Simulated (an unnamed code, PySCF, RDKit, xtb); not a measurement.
# Which structure has the formula GaBGeH3Cl?

Given the formula GaBGeH3Cl and nothing else, which arrangement of the atoms is the most stable in the gas at 400 K, and what are its properties?

The funnel: GFN2-xTB relaxations, single points with a density functional, relaxations at B3LYP-D3(BJ)/def2-SVP, harmonic vibrations, and a last energy at a higher level. All values are calculated.

7 further runs of the same task are left out: 7 set aside as unsound or not needed.

### 1 Possible bonding patterns

All bonding patterns within simple valence rules are listed by program: one Lewis structure each, at most two rings and one unusual centre or charged pair. O–O, O–halogen and N–halogen bonds and N–N–N chains are not drawn. That gives 64 candidates.

c027 Cl[B@@H-]1[GaH][GeH+]1; c029 [Cl][GaH][B]=[GeH2]; c031 Cl[BH][GaH][GeH] (triplet); c050 [Cl][GeH2][BH][Ga] (triplet); c068 [Cl]/[GeH]=[B]/[GaH2]; c093 Cl[B]([GaH2])[GeH] (triplet); c098 Cl[B]([Ga])[GeH3]; c139 Cl[B-]([GaH+])=[GeH2]; c152 [B][GeH2][GaH][Cl]; c176 [Cl][GeH2][BH][Ga]; c183 [BH]=[Ge@H-]([Cl])[GaH+]; c197 Cl[B]1[GaH2-][GeH+]1; c202 [Cl][Ga@@H-]1[B+][GeH2]1; c220 [BH2][Ga]([Cl])[GeH]; c223 Cl[BH][Ga+][GeH2-]; c272 Cl[B@@H-]1[Ga+][GeH2]1; c286 [Cl][Ga@@H-]1[BH][GeH+]1; c334 [Cl][Ge][BH][GaH2] (triplet); c351 [Cl][GaH][BH][GeH]; c379 [B+]=[Ge@H-]([Cl])[GaH2]; c387 [BH2][Ga]([Cl])[GeH] (triplet); c388 [BH2][Ga+][GeH-][Cl]; c397 [Cl][GaH][BH][GeH] (triplet); c399 [Cl][Ga+][BH-]=[GeH2]; c402 [Cl][Ge@@H]1[B+][GaH2-]1; c407 [Cl][Ga]1[BH][GeH2]1; c417 [Cl]/[GeH]=[BH-]/[GaH+]; c445 [BH2][GeH-][Ga+][Cl]; c464 [Cl][Ge][BH][GaH2]; c481 [Cl][Ge@@H]1[BH2-][Ga+]1; c495 [B][GaH][GeH2][Cl]; c500 [BH2][Ge][GaH][Cl] (triplet); c520 [B][GeH2][GaH][Cl] (triplet); c524 [BH]=[GeH][GaH][Cl]; c533 [BH2][Ge@H]([Cl])[Ga] (triplet); c551 [B][Ga]([Cl])[GeH3]; c595 Cl[BH][GeH2][Ga]; c602 Cl/[B]=[GeH]/[GaH2]; c646 [BH2][Ge][GaH][Cl]; c650 [Cl]/[GeH]=[B]\[GaH2]; and 24 more.

Candidates are built by distance geometry, with a force field where one applies, in up to four conformers (letters a to d). 16 starts with atoms placed at random are added, to find patterns that the rules miss.

### 2 Cheap relaxation of all starts

All 128 starts are relaxed the same way. One of them, c971b (enumerated, embedded by distance geometry and UFF), in full:

Contents of start.xyz:

```xyz
7
c971b
B     -0.648866     1.552194    -0.026098
Cl    -2.474349     1.769484    -1.091625
Ga     1.885769     2.871867     2.258859
Ge    -0.624031     2.539412     1.487007
H      0.005602     0.741438    -0.586221
H     -1.687884     2.140701     2.658551
H     -0.560073     4.184375     1.302937
```

Started as:

```
$ xtb start.xyz --gfn 2 --opt --uhf 2
```

What it wrote, cut to the lines that bear on the results:

```text
* xtb version 6.7.1
[...]
          :  # basis functions                  37          :
[...]
          :  # electrons                        20          :
[...]
          :  Hamiltonian                  GFN2-xTB          :
[...]
          :  net charge                          0          :
          :  unpaired electrons                  2          :
[...]
   *** convergence criteria satisfied after 21 iterations ***
[...]
   *** GEOMETRY OPTIMIZATION CONVERGED AFTER 50 ITERATIONS ***
[...]
   *** convergence criteria satisfied after 3 iterations ***
[...]
         ::                     SUMMARY                     ::
         :::::::::::::::::::::::::::::::::::::::::::::::::::::
         :: total energy             -10.403759485222 Eh    ::
         :: gradient norm              0.000188742549 Eh/a0 ::
         :: HOMO-LUMO gap              2.860558106946 eV    ::
         ::.................................................::
         :: SCC energy               -10.427117668865 Eh    ::
         :: -> isotropic ES            0.023810279776 Eh    ::
         :: -> anisotropic ES          0.001231950926 Eh    ::
         :: -> anisotropic XC          0.000305569452 Eh    ::
         :: -> dispersion             -0.006346116882 Eh    ::
         :: repulsion energy           0.023358183643 Eh    ::
         :: add. restraining           0.000000000000 Eh    ::
         :: total charge               0.000000000000 e     ::
         :::::::::::::::::::::::::::::::::::::::::::::::::::::
[...]
        11        1.0000           -0.2826447              -7.6912 (HOMO)
        12                         -0.1775211              -4.8306 (LUMO)
[...]
          | TOTAL ENERGY              -10.403759485222 Eh   |
          | GRADIENT NORM               0.000188742549 Eh/α |
          | HOMO-LUMO GAP               2.860558106946 eV   |
           -------------------------------------------------
[...]
```

### 3 Distinct minima at GFN2-xTB

126 of the 128 relaxations converged; 43 ended on a minimum already found. 83 distinct structures remain, the lowest 22 here:

| label | start | SMILES after | spin | energy (kcal/mol) | note |
| --- | --- | --- | --- | --- | --- |
| c948a | drawn | [BH3][Ge]1[Cl][Ga]1 ‡ | singlet | 0.0 | bonds changed |
| c886 | random | [BH2][GeH][Ga][Cl] ‡ | singlet | 2.1 |  |
| c180 | random | [BH3][Ge][Ga][Cl] ‡ | singlet | 2.6 |  |
| c027a | drawn | [BH2]1[Cl][Ga][GeH]1 ‡ | singlet | 2.9 | bonds changed |
| c481a | drawn and random | [BH2][GeH]1[Cl][Ga]1 ‡ | singlet | 3.2 | bonds changed |
| c677 | random | [BH2][GeH][Ga][Cl] ‡ | singlet | 3.2 |  |
| c871 | random | [Ga][Cl]1[BH2][GeH]1 ‡ | singlet | 6.4 |  |
| c081 | random | [Ga][Cl][BH2][GeH] ‡ | singlet | 6.9 |  |
| c926a | drawn | [Cl][Ga][BH2][GeH] ‡ | singlet | 10.2 | bonds changed |
| c090 | random | [Ga][GeH]1[BH2][Cl]1 ‡ | singlet | 12.6 |  |
| c684a | drawn | [BH2]1[GaH][Cl][Ge]1 ‡ | singlet | 14.3 | bonds changed |
| c903 | random | [BH2]1[GaH][Cl][Ge]1 ‡ | singlet | 14.3 |  |
| c969a | drawn | [BH2]1[GaH][Cl][Ge]1 ‡ | singlet | 14.3 | bonds changed |
| c524b | drawn | [BH2][Ge][GaH][Cl] | singlet | 17.6 | bonds changed |
| c524a | drawn | [BH2][Ge][GaH][Cl] | singlet | 17.6 | bonds changed |
| c646a | drawn | [BH2][Ge][GaH][Cl] | singlet | 17.6 |  |
| c272a | drawn | [BH]1[Cl][Ga][GeH2]1 ‡ | singlet | 19.3 | bonds changed |
| c724 | random and drawn | [BH]1[Cl][GaH][GeH]1 ‡ | singlet | 24.6 |  |
| c388a | drawn | [BH2][Ga]1[Cl][GeH]1 ‡ | singlet | 27.3 | bonds changed |
| c041 | random | [BH2][Ga]1[Cl][GeH]1 ‡ | singlet | 27.3 |  |
| c726a | drawn | Cl[BH][GeH2][Ga] | singlet | 31.0 | bonds changed |
| c220a | drawn | [BH2][Ga]([Cl])[GeH] | singlet | 34.5 |  |

‡ marks the bonded skeleton alone, with all bonds drawn single: no Lewis structure was assigned that passes a check against the bond lengths.

GFN2-xTB has no spin polarisation, so it can't rank spin states and is rough for open shells.

### 4 Single points on the low minima

A choice of the minima (the low ones first, few conformers of a pattern, up to a cap) and the lowest that fell apart get a single point at r2SCAN-D4/def2-SVP on the tight-binding geometry, and one at HF/STO-3G for comparison. The lowest singlets are also tried as triplets at the same geometry (label ending in t). Within 25 kcal/mol but not screened, among others: c969a, c646a. The first, c948a:

Contents of input.yaml:

```yaml
crystal:
  periodic: [false, false, false]
  atoms:
    - {symbol: B, position_ang: [-0.907342, -0.546110, -1.664502]}
    - {symbol: Cl, position_ang: [0.814971, 1.732747, 0.137562]}
    - {symbol: Ga, position_ang: [2.726394, 0.839989, -0.956930]}
    - {symbol: Ge, position_ang: [0.227288, 1.048793, -2.166618]}
    - {symbol: H, position_ang: [-1.460867, -0.616440, -0.625349]}
    - {symbol: H, position_ang: [-1.431665, -1.073206, -2.585671]}
    - {symbol: H, position_ang: [0.311829, -0.957720, -1.569042]}
basis:
  gaussian: {orbitals: def2-SVP}
scf: {lower_state_search: "off"}
output: {orbitals: {seedname: orbitals}}
total_charge: 0
hamiltonian: {xc: r2scan, dispersion: d4}
```

Started as:

```
$ dft run input.yaml --threads 2 --pin off --max-ram 4350MiB --events-out events.jsonl --progress --plain --runs-dir runs
```

What it wrote, cut to the lines that bear on the results:

```text
Warning: RAYON_NUM_THREADS=2 ignored (pool sized by the plan → 2); use --threads N
Functional definition: r2SCAN
  name "r2SCAN"
[...]
1229 factors; their error is unknown
[...]
mean field -122124.38530513 eV, -4487.9883810821 hartree, gradient 7.7e-6 eV, S^2 0.000000; 0 other end points of the search recorded, 0 dependent functions left out
reference -122124.38531566 eV, -4487.9883814690 hartree; 44, 44 occupied and 67, 67 virtual orbitals, 1229 factors
Total energy: -122124.43112730 eV, -4487.9900650156 hartree
Checks for a lower state left out: stability, starts, cluster_reference, orbital_swaps, neighbouring_geometries, increment
```

It took 2.4 s on 2 threads of Intel Xeon Platinum 8259CL at 2.50GHz (Skylake/Cascade Lake), shared host; peak memory 0.17 GiB.

Relative energies in kcal/mol, each column from its lowest structure that stays in one piece:

| label | SMILES | spin | GFN2-xTB | HF/STO-3G | r2SCAN-D4/def2-SVP |
| --- | --- | --- | --- | --- | --- |
| c948a | [BH3][Ge]1[Cl][Ga]1 ‡ | singlet | 0.0 | 50.7 | 0.0 |
| c180 | [BH3][Ge][Ga][Cl] ‡ | singlet | 2.6 | 43.9 | 2.6 |
| c524b | [BH2][Ge][GaH][Cl] | singlet | 17.6 | 0.0 | 3.7 |
| c524a | [BH2][Ge][GaH][Cl] | singlet | 17.6 | 0.3 | 3.8 |
| c886 | [BH2][GeH][Ga][Cl] ‡ | singlet | 2.1 | 27.3 | 5.2 |
| c684a | [BH2]1[GaH][Cl][Ge]1 ‡ | singlet | 14.3 | 31.4 | 7.8 |
| c481a | [BH2][GeH]1[Cl][Ga]1 ‡ | singlet | 3.2 | 50.4 | 8.1 |
| c903 | [BH2]1[GaH][Cl][Ge]1 ‡ | singlet | 14.3 | 32.0 | 8.2 |
| c027a | [BH2]1[Cl][Ga][GeH]1 ‡ | singlet | 2.9 | 46.9 | 9.1 |
| c677 | [BH2][GeH][Ga][Cl] ‡ | singlet | 3.2 | 38.8 | 9.9 |
| c272a | [BH]1[Cl][Ga][GeH2]1 ‡ | singlet | 19.3 | 54.8 | 10.9 |
| c926a | [Cl][Ga][BH2][GeH] ‡ | singlet | 10.2 | 43.9 | 13.0 |
| c081 | [Ga][Cl][BH2][GeH] ‡ | singlet | 6.9 | 63.9 | 15.0 |
| c090 | [Ga][GeH]1[BH2][Cl]1 ‡ | singlet | 12.6 | 95.2 | 15.6 |
| c871 | [Ga][Cl]1[BH2][GeH]1 ‡ | singlet | 6.4 | 72.6 | 17.2 |
| c724 | [BH]1[Cl][GaH][GeH]1 ‡ | singlet | 24.6 | 63.0 | 21.6 |
| c948at | [BH3][Ge]1[Cl][Ga]1 ‡ | triplet | – | – | 25.8 |
| c180t | [BH3][Ge][Ga][Cl] ‡ | triplet | – | – | 29.5 |
| c447 | [BH]1[Cl][Ga][Ge]1.[H][H] ‡ | singlet | 50.7 | 98.2 | 37.9 |
| c524bt | [BH2][Ge][GaH][Cl] | triplet | – | – | 37.9 |

‡ marks the bonded skeleton alone, with all bonds drawn single: no Lewis structure was assigned that passes a check against the bond lengths.

Measured from c948a, GFN2-xTB misplaces c524b by 14 kcal/mol against r2SCAN-D4/def2-SVP, so minima dropped on its energies alone could hide the lowest isomer.

### 5 A second chance for lost patterns

Some ordinary bonding patterns rearranged or fell apart under GFN2-xTB. Their starts are relaxed at r2SCAN-D4/def2-SVP instead (label ending in r). The first, c774ar:

Contents of input.yaml:

```yaml
crystal:
  periodic: [false, false, false]
  atoms:
    - {symbol: B, position_ang: [-0.484119, 1.946117, -0.946777]}
    - {symbol: Cl, position_ang: [-1.383053, 3.086744, 0.343621]}
    - {symbol: Ga, position_ang: [0.355044, -1.750788, -1.400018]}
    - {symbol: Ge, position_ang: [0.237165, 0.830823, -1.854953]}
    - {symbol: H, position_ang: [0.572876, 0.943173, -3.483910]}
    - {symbol: H, position_ang: [1.754395, -2.026818, -0.510118]}
    - {symbol: H, position_ang: [-0.808799, -2.561915, -1.529804]}
basis:
  gaussian:
    orbitals: def2-SVP
hamiltonian:
  xc: r2scan
  dispersion: d4
scf:
  lower_state_search: off
relax:
  f_tol: 0.01
output: {orbitals: {seedname: orbitals}}
```

Started as:

```
$ dft run input.yaml --threads 2 --pin off --max-ram 4350MiB --events-out events.jsonl --progress --plain --runs-dir runs
```

What it wrote, cut to the lines that bear on the results:

```text
Warning: RAYON_NUM_THREADS=2 ignored (pool sized by the plan → 2); use --threads N
[...]
Functional definition: r2SCAN
  name "r2SCAN"
[...]
1229 factors; their error is unknown
[...]
mean field -122120.44974787 eV, -4487.8437520205 hartree, gradient 1.9e-6 eV, S^2 0.000000; 0 other end points of the search recorded, 0 dependent functions left out
[...]
reference -122120.44975941 eV, -4487.8437524443 hartree; 44, 44 occupied and 67, 67 virtual orbitals, 1229 factors
[...]
Atom 3 at     1.499494     0.868700    -2.251538 Å, force     0.005484     0.002132    -0.004204 eV/Å
Atom 4 at    -0.273937     1.264894    -2.648663 Å, force     0.000453     0.002094     0.004814 eV/Å
Atom 5 at     1.487996    -1.766033    -0.341781 Å, force    -0.002720     0.001328    -0.003535 eV/Å
Atom 6 at    -1.081255    -1.724371    -1.237358 Å, force    -0.000318     0.000230     0.001646 eV/Å
Dipole moment:     0.064312     0.040841    -0.106362 e Å
Checks for a lower state left out: stability, starts, cluster_reference, orbital_swaps, neighbouring_geometries, increment
```

It took 77 s on 2 threads of Intel Xeon Platinum 8259CL at 2.50GHz (Skylake/Cascade Lake), shared host; peak memory 0.18 GiB.

Energies at r2SCAN-D4/def2-SVP after that relaxation, from the lowest structure of the screen (which was not relaxed at this level):

| label | SMILES | spin | energy (kcal/mol) |
| --- | --- | --- | --- |
| c774ar | [Cl][B]12[H][Ge]1[GaH2]2 ‡ | singlet | 7.1 |

‡ marks the bonded skeleton alone, with all bonds drawn single: no Lewis structure was assigned that passes a check against the bond lengths.

### 6 Third filter: density-functional geometries

6 candidates are relaxed at B3LYP-D3(BJ)/def2-SVP (chosen among the lowest in one piece). The first, c948a:

Contents of input.yaml:

```yaml
crystal:
  periodic: [false, false, false]
  atoms:
    - {symbol: B, position_ang: [-0.907342, -0.546110, -1.664502]}
    - {symbol: Cl, position_ang: [0.814971, 1.732747, 0.137562]}
    - {symbol: Ga, position_ang: [2.726394, 0.839989, -0.956930]}
    - {symbol: Ge, position_ang: [0.227288, 1.048793, -2.166618]}
    - {symbol: H, position_ang: [-1.460867, -0.616440, -0.625349]}
    - {symbol: H, position_ang: [-1.431665, -1.073206, -2.585671]}
    - {symbol: H, position_ang: [0.311829, -0.957720, -1.569042]}
basis:
  gaussian:
    orbitals: def2-SVP
hamiltonian:
  xc: {name: B3LYP}
  dispersion: d3bj
scf:
  lower_state_search: "off"
relax:
  f_tol: 0.003
```

Started as:

```
$ dft run input.yaml --threads 2 --pin off --max-ram 4350MiB --events-out events.jsonl --progress --plain --runs-dir runs
```

What it wrote, cut to the lines that bear on the results:

```text
Warning: RAYON_NUM_THREADS=2 ignored (pool sized by the plan → 2); use --threads N
[...]
Functional definition: B3LYP
  name "B3LYP"
[...]
1165 factors; integrals over basis functions are off by at most 3.9e-4 eV
[...]
mean field -122129.25147431 eV, -4488.1672095011 hartree, gradient 3.3e-6 eV, S^2 0.000000; 0 other end points of the search recorded, 0 dependent functions left out
[...]
Atom 3 at     0.421537     0.741566    -2.003175 Å, force    -0.001140    -0.000416    -0.002848 eV/Å
Atom 4 at    -1.747511    -0.558961    -0.691679 Å, force    -0.000454    -0.001174    -0.000748 eV/Å
Atom 5 at    -1.437860    -1.070256    -2.726314 Å, force     0.002876     0.001431    -0.000006 eV/Å
Atom 6 at     0.158721    -1.007322    -1.427016 Å, force    -0.000345    -0.000800    -0.000440 eV/Å
Dipole moment:     0.717828     0.251310    -0.205191 e Å
Checks for a lower state left out: stability, starts, cluster_reference, orbital_swaps, neighbouring_geometries, increment
```

Wall time 40 s (2 threads of Intel Xeon Platinum 8259CL at 2.50GHz (Skylake/Cascade Lake), shared host); peak memory 0.28 GiB.

Energy change by step (eV): 0.0000, -0.2685, -0.3019, -0.3245, -0.3362, -0.3286, -0.3412, -0.3423, -0.3423, -0.3424.

After the run. Bond lengths: Cl2–Ga3 2.545 Å, B1–Ge4 2.010 Å, Cl2–Ge4 2.443 Å, B1–H5 1.204 Å, B1–H6 1.210 Å, B1–H7 1.337 Å. Angles: Ga3–Cl2–Ge4 68.9°, B1–Ge4–Cl2 103.2°, Ge4–B1–H5 122.9°, Ge4–B1–H6 111.2°, Ge4–B1–H7 63.9°, H5–B1–H6 123.0°, H5–B1–H7 110.8°, H6–B1–H7 107.8°.

### 7 Ranking at B3LYP-D3(BJ)/def2-SVP

| label | spin | r2SCAN-D4/def2-SVP (kcal/mol) | B3LYP-D3(BJ)/def2-SVP, relaxed (kcal/mol) | time | note |
| --- | --- | --- | --- | --- | --- |
| c948a | singlet | 0.0 | 0.0 | 40 s | rearranged to [H]1[BH2][Ge]12[Cl][Ga]2 ‡ |
| c180 | singlet | 2.6 | 3.0 | 65 s | rearranged to [Cl][Ga][Ge]1[H][BH2]1 ‡ |
| c886 | singlet | 5.2 | 8.0 | 72 s |  |
| c524b | singlet | 3.7 | 8.4 | 2.4 min | rearranged to [BH2]1[GaH][Cl][Ge]1 ‡ |
| c524a | singlet | 3.8 | 9.8 | 2.2 min | rearranged to [Cl][GaH]1[BH2][Ge]1 ‡ |
| c774ar | singlet | 7.1 | 23.2 | 39 s | rearranged to [Cl][BH]1[GaH2][Ge]1 ‡ |

‡ marks the bonded skeleton alone, with all bonds drawn single: no Lewis structure was assigned that passes a check against the bond lengths.

c948a: Bond lengths: Cl2–Ga3 2.545 Å, B1–Ge4 2.010 Å, Cl2–Ge4 2.443 Å, B1–H5 1.204 Å, B1–H6 1.210 Å, B1–H7 1.337 Å. Angles: Ga3–Cl2–Ge4 68.9°, B1–Ge4–Cl2 103.2°, Ge4–B1–H5 122.9°, Ge4–B1–H6 111.2°, Ge4–B1–H7 63.9°, H5–B1–H6 123.0°, H5–B1–H7 110.8°, H6–B1–H7 107.8°.

c180: Bond lengths: Cl2–Ga3 2.174 Å, B1–Ge4 2.089 Å, Ga3–Ge4 2.486 Å, B1–H5 1.209 Å, B1–H6 1.356 Å, B1–H7 1.220 Å. Angles: Cl2–Ga3–Ge4 162.6°, B1–Ge4–Ga3 69.0°, Ge4–B1–H5 114.8°, Ge4–B1–H6 60.2°, Ge4–B1–H7 129.3°, H5–B1–H6 109.9°, H5–B1–H7 115.4°, H6–B1–H7 107.3°.

c886: Bond lengths: Cl2–Ga3 2.164 Å, B1–Ge4 2.072 Å, Ga3–Ge4 2.382 Å, B1–H5 1.207 Å, Ge4–H6 1.573 Å, B1–H7 1.212 Å. Angles: Cl2–Ga3–Ge4 166.9°, B1–Ge4–Ga3 77.0°, B1–Ge4–H6 104.4°, Ga3–Ge4–H6 95.9°, Ge4–B1–H5 119.2°, Ge4–B1–H7 122.6°, H5–B1–H7 116.8°.

c524b: Bond lengths: B1–Ga3 2.109 Å, Cl2–Ga3 2.342 Å, B1–Ge4 2.020 Å, B1–H5 1.247 Å, B1–H6 1.208 Å, Ga3–H7 1.566 Å. Angles: B1–Ga3–Cl2 94.7°, Ga3–B1–Ge4 83.9°, B1–Ga3–H7 148.9°, Cl2–Ga3–H7 109.2°, Ga3–B1–H5 73.1°, Ga3–B1–H6 122.6°, Ge4–B1–H5 124.3°, Ge4–B1–H6 119.4°, H5–B1–H6 115.8°.

### 8 Harmonic analysis of the finalists

The lowest few in one piece go on as finalists (c524b, c524a, c774ar drop out). Harmonic vibrations at B3LYP-D3(BJ)/def2-SVP test each finalist and give the zero-point energy and the thermal terms. The first, c948a:

Contents of input.yaml:

```yaml
basis:
  gaussian:
    orbitals: def2-SVP
crystal:
  periodic: [false, false, false]
  atoms:
    - {symbol: B, position_ang: [-1.074582, -0.563743, -1.689502]}
    - {symbol: Cl, position_ang: [0.916530, 1.575451, 0.239366]}
    - {symbol: Ga, position_ang: [3.043774, 1.311319, -1.132230]}
    - {symbol: Ge, position_ang: [0.421537, 0.741566, -2.003175]}
    - {symbol: H, position_ang: [-1.747511, -0.558961, -0.691679]}
    - {symbol: H, position_ang: [-1.437860, -1.070256, -2.726314]}
    - {symbol: H, position_ang: [0.158721, -1.007322, -1.427016]}
phonons: {}
hamiltonian:
  xc: {name: B3LYP}
  dispersion: d3bj
scf:
  lower_state_search: "off"
```

Started as:

```
$ dft run input.yaml --threads 2 --pin off --max-ram 4350MiB --events-out events.jsonl --progress --plain --runs-dir runs
```

What it wrote, cut to the lines that bear on the results:

```text
Warning: RAYON_NUM_THREADS=2 ignored (pool sized by the plan → 2); use --threads N
Functional definition: B3LYP
  name "B3LYP"
[...]
1166 factors; integrals over basis functions are off by at most 4.1e-4 eV
[...]
mean field -122129.61015760 eV, -4488.1803908690 hartree, gradient 7.3e-6 eV, S^2 0.000000; 0 other end points of the search recorded, 0 dependent functions left out
[...]
Atom 5 at    -1.437860    -1.070256    -2.726314 Å, force     0.002862     0.001427    -0.000018 eV/Å
Atom 6 at     0.158721    -1.007322    -1.427016 Å, force    -0.000430    -0.000808    -0.000428 eV/Å
Dipole moment:     0.717821     0.251310    -0.205194 e Å
Vibrations: 70.05 95.47 150.04 170.96 284.09 313.73 525.22 568.60 677.26 1000.50 1062.29 1182.69 1790.01 2541.00 2659.55 cm⁻¹, zero-point energy 0.811569 eV
Checks for a lower state left out: stability, starts, cluster_reference, orbital_swaps, neighbouring_geometries, increment
```

Wall time 2.3 min (2 threads of Intel Xeon Platinum 8259CL at 2.50GHz (Skylake/Cascade Lake), shared host); peak memory 0.28 GiB.

### 9 Zero-point energy and free-energy terms

At 400 K and 1 atm, ideal gas, rigid rotor and harmonic oscillator:

| label | SMILES | spin | point group | lowest mode (cm⁻¹) | zero-point (kcal/mol) | G − E (kcal/mol) |
| --- | --- | --- | --- | --- | --- | --- |
| c948a | [H]1[BH2][Ge]12[Cl][Ga]2 ‡ | singlet | C1 | 70 | 18.7 | -12.3 |
| c180 | [Cl][Ga][Ge]1[H][BH2]1 ‡ | singlet | C1 | 62 | 18.7 | -12.1 |
| c886 | [BH2][GeH][Ga][Cl] ‡ | singlet | C1 | 53 | 17.8 | -13.7 |

Chiral structures get −RT ln 2 for their mirror image.

‡ marks the bonded skeleton alone, with all bonds drawn single: no Lewis structure was assigned that passes a check against the bond lengths.

### 10 Last filter: a higher level

Single points at CCSD(T)/def2-SVP + MP2/def2-TZVPP - MP2/def2-SVP on the refined geometries decide the order.

c948a, CCSD(T)/def2-SVP:

input.yaml: that of step 8 with these lines changed.

```diff
@@ -13,7 +13,4 @@
     - {symbol: H, position_ang: [0.158721, -1.007322, -1.427016]}
-phonons: {}
-hamiltonian:
-  xc: {name: B3LYP}
-  dispersion: d3bj
-scf:
-  lower_state_search: "off"
+correlation:
+  method: ccsd_t
+  frozen_orbitals: {Cl: 5, B: 1, H: 0, Ge: 9, Ga: 9}
```

Started as:

```
$ dft run input.yaml --threads 2 --pin off --max-ram 4350MiB --events-out events.jsonl --progress --plain --runs-dir runs
```

What it wrote, cut to the lines that bear on the results:

```text
Warning: RAYON_NUM_THREADS=2 ignored (pool sized by the plan → 2); use --threads N
Functional definition: HF
  name "HF"
[...]
1090 factors; integrals over basis functions are off by at most 1.1e-3 eV
[...]
mean field -122012.42699188 eV, -4483.8739889584 hartree, gradient 2.9e-6 eV, S^2 0.000000; 1 other end points of the search recorded, 0 dependent functions left out
24 core orbitals not correlated: weight in the atoms' cores, before any rotation towards them, 1.000 or more for the frozen orbitals, at most 0.000 for the correlated occupied ones
reference -122012.42699188 eV, -4483.8739889584 hartree; 20, 20 occupied and 67, 67 virtual orbitals, 1090 factors
second order -17.59021503 eV of doubles, -0.00000000 eV of singles
cycle   1  -17.57251160 eV  change    1.8e-2 eV  update   1.2e-1
[...]
cycle   9  -18.31039403 eV  change   -2.0e-5 eV  update   4.9e-5
perturbative correction -0.65980493 eV, -0.0242473841 hartree
Total energy: -122031.39719085 eV, -4484.5711309118 hartree
```

Run time: 17 s. Hardware: 2 threads of Intel Xeon Platinum 8259CL at 2.50GHz (Skylake/Cascade Lake), shared host; peak memory 0.48 GiB.

(Part 1 of 2 ends here.)
